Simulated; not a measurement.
# Rb2MoCl6 (element-swapped structure): how the settings move a single-point run

Question: which choices in the input matter for Rb2MoCl6 (element-swapped structure)?

Program: an electronic-structure code. Level of theory: reference: DFT r2SCAN, plane waves, PAW, scalar-relativistic, no spin polarisation. These are calculated values, not measurements.

## Step 1: The structure to begin with

It takes space group Fm-3m (No. 225, cubic). Conventional cell: a = 10.066 Å, b = 10.066 Å, c = 10.066 Å, α = 90.00°, β = 90.00°, γ = 90.00°. Rb (site symmetry -43m) is surrounded by 12 Cl at 3.56 Å. Around Mo (site symmetry m-3m) lie 6 Cl at 2.32 Å. Cl (site symmetry 4mm) has 1 Mo at 2.32 Å as nearest neighbours.

As a file:

```cif
data_structure
_symmetry_space_group_name_H-M 'P 1'
_symmetry_Int_Tables_number 1
_cell_length_a 7.1174
_cell_length_b 7.1174
_cell_length_c 7.1174
_cell_angle_alpha 60.000
_cell_angle_beta 60.000
_cell_angle_gamma 60.000
_cell_volume 254.95
loop_
_atom_site_label
_atom_site_type_symbol
_atom_site_fract_x
_atom_site_fract_y
_atom_site_fract_z
_atom_site_occupancy
Rb1 Rb 0.25000 0.25000 0.25000 1
Rb2 Rb 0.75000 0.75000 0.75000 1
Mo1 Mo 0.00000 0.00000 0.00000 1
Cl1 Cl 0.23060 0.76940 0.23060 1
Cl2 Cl 0.23060 0.76940 0.76940 1
Cl3 Cl 0.76940 0.23060 0.76940 1
Cl4 Cl 0.76940 0.23060 0.23060 1
Cl5 Cl 0.23060 0.23060 0.76940 1
Cl6 Cl 0.76940 0.76940 0.23060 1
```

## Step 2: The reference run

Contents of input.yaml:

```yaml
crystal:
  lattice:
    - [0.0, 5.032797, 5.032797]
    - [5.032797, 0.0, 5.032797]
    - [5.032797, 5.032797, 0.0]
  atoms:
    - { symbol: Rb, position: [0.25, 0.25, 0.25] }
    - { symbol: Rb, position: [0.75, 0.75, 0.75] }
    - { symbol: Mo, position: [0.0, 0.0, 0.0] }
    - { symbol: Cl, position: [0.2306, 0.7694, 0.2306] }
    - { symbol: Cl, position: [0.2306, 0.7694, 0.7694] }
    - { symbol: Cl, position: [0.7694, 0.2306, 0.7694] }
    - { symbol: Cl, position: [0.7694, 0.2306, 0.2306] }
    - { symbol: Cl, position: [0.2306, 0.2306, 0.7694] }
    - { symbol: Cl, position: [0.7694, 0.7694, 0.2306] }
  symmetry: { tolerance: 0.0003 }
kpoints:
  mp_grid: { grid: [3, 3, 3], shift: [0, 0, 0] }
magnetization:
  spin_polarized: false
scf:
  occupations: { method: fermi_dirac }
hamiltonian:
  pseudopotentials: { kind: paw }
  xc: r2scan
basis:
  ecutwfc: 500
output:
  forces: true
  stress: true
  eigenvalues: true
  write_density: true
  write_potential: true
  elf: true
  volumetric_format: npy
```

On the command line:

```sh
dft run input.yaml --threads 1 --pin off --max-ram 2560MiB --backend cpu --events-out ev --progress --plain --runs-dir out
```

## Step 3: Changed: symmetry.detect false, occupations.method methfessel_paxton, occupations.width 0.1, ecutwfc 51.4 Ry, tolerance left out

Changes to input.yaml since step 2:

```diff
@@ -15,3 +15,3 @@
     - { symbol: Cl, position: [0.7694, 0.7694, 0.2306] }
-  symmetry: { tolerance: 0.0003 }
+  symmetry: { detect: false }
 kpoints:
@@ -21,3 +21,3 @@
 scf:
-  occupations: { method: fermi_dirac }
+  occupations: { method: methfessel_paxton, width: 0.1 }
 hamiltonian:
@@ -26,3 +26,3 @@
 basis:
-  ecutwfc: 500
+  ecutwfc: "51.4 Ry"
 output:
@@ -31,5 +31 @@
   eigenvalues: true
-  write_density: true
-  write_potential: true
-  elf: true
-  volumetric_format: npy
```

## Step 4: Changed: dr2_threshold 1.0e-09

Changes to input.yaml since step 2:

```diff
@@ -22,2 +22,3 @@
   occupations: { method: fermi_dirac }
+  convergence: { dr2_threshold: 1.0e-09 }
 hamiltonian:
```

## Step 5: Variant: eigensolver.kind davidson, basis.precision f64

Changes to input.yaml since step 2:

```diff
@@ -22,2 +22,3 @@
   occupations: { method: fermi_dirac }
+  eigensolver: { kind: davidson }
 hamiltonian:
@@ -27,2 +28,3 @@
   ecutwfc: 500
+  precision: f64
 output:
```

## Step 6: Changing settings: ecutwfc 58.8 Ry

Changes to input.yaml since step 2:

```diff
@@ -26,3 +26,3 @@
 basis:
-  ecutwfc: 500
+  ecutwfc: "58.8 Ry"
 output:
@@ -31,5 +31 @@
   eigenvalues: true
-  write_density: true
-  write_potential: true
-  elf: true
-  volumetric_format: npy
```

What does the calculation give? Wanted: for each run, ending; energy change; pressure; gap; force.

As calculated:

```csv
run,ending,energy change,pressure (GPa),gap (eV),force (eV/Å),cycles,time
reference,converged,0,2.3,0.00,0.98,8,17 s
"1: symmetry.detect false, occupations.method methfessel_paxton, occupations.width 0.1, ecutwfc 51.4 Ry, tolerance left out",converged,+3.6 meV/atom (σ→0),2.1,0.00,0.97,11,1.8 min
2: dr2_threshold 1.0e-09,converged,0.0 meV/atom,2.3,0.00,0.98,9,18 s
"3: eigensolver.kind davidson, basis.precision f64",converged,0.0 meV/atom,2.3,0.00,0.98,8,21 s
4: ecutwfc 58.8 Ry,converged,-1.3 meV/atom,2.3,0.00,0.98,8,38 s
```

Times don't compare one to one where runs were asked for different outputs or read a saved state (see the inputs); cycles may leave out searches for a lower state.

Residual by cycle in the longest SCF loop of each run; runs are numbered as in the table. The quantity is the density residual dr2, in eV.

```csv
cycle,reference,run 1,run 2,run 3,run 4
1,0.156,0.159,0.156,0.153,0.156
2,0.0827,0.102,0.0827,0.084,0.0828
3,0.0485,0.0741,0.0485,0.0508,0.0487
4,0.00808,0.0242,0.00808,0.00574,0.00898
5,8.7e-4,0.00272,8.7e-4,2.2e-4,0.001
6,1.7e-5,3.8e-4,1.7e-5,2.3e-5,1.9e-5
7,5.6e-7,4.3e-5,5.6e-7,4.6e-7,8.3e-7
8,3.9e-9,3.8e-6,3.8e-9,1.5e-8,6.8e-9
9,-,8.8e-7,2.9e-10,-,-
10,-,1.1e-7,-,-,-
11,-,8.2e-9,-,-,-
```

What this shows: The pressure spans 2.1 to 2.3 GPa over the reference and the converged variants. The reference leaves spin out although Mo can carry a moment, so its state need not be the lowest.

Caveats on the reference run: its mesh is coarse for a cell with so small a gap or none; the structure is made up and not relaxed.

Run times: 5 timed runs behind this (inputs of 9 atoms) took 17 s to 1.8 min of wall time each (median 21 s), on one thread of Arm Neoverse V1. The hosts were shared with other jobs. The program was a development build.
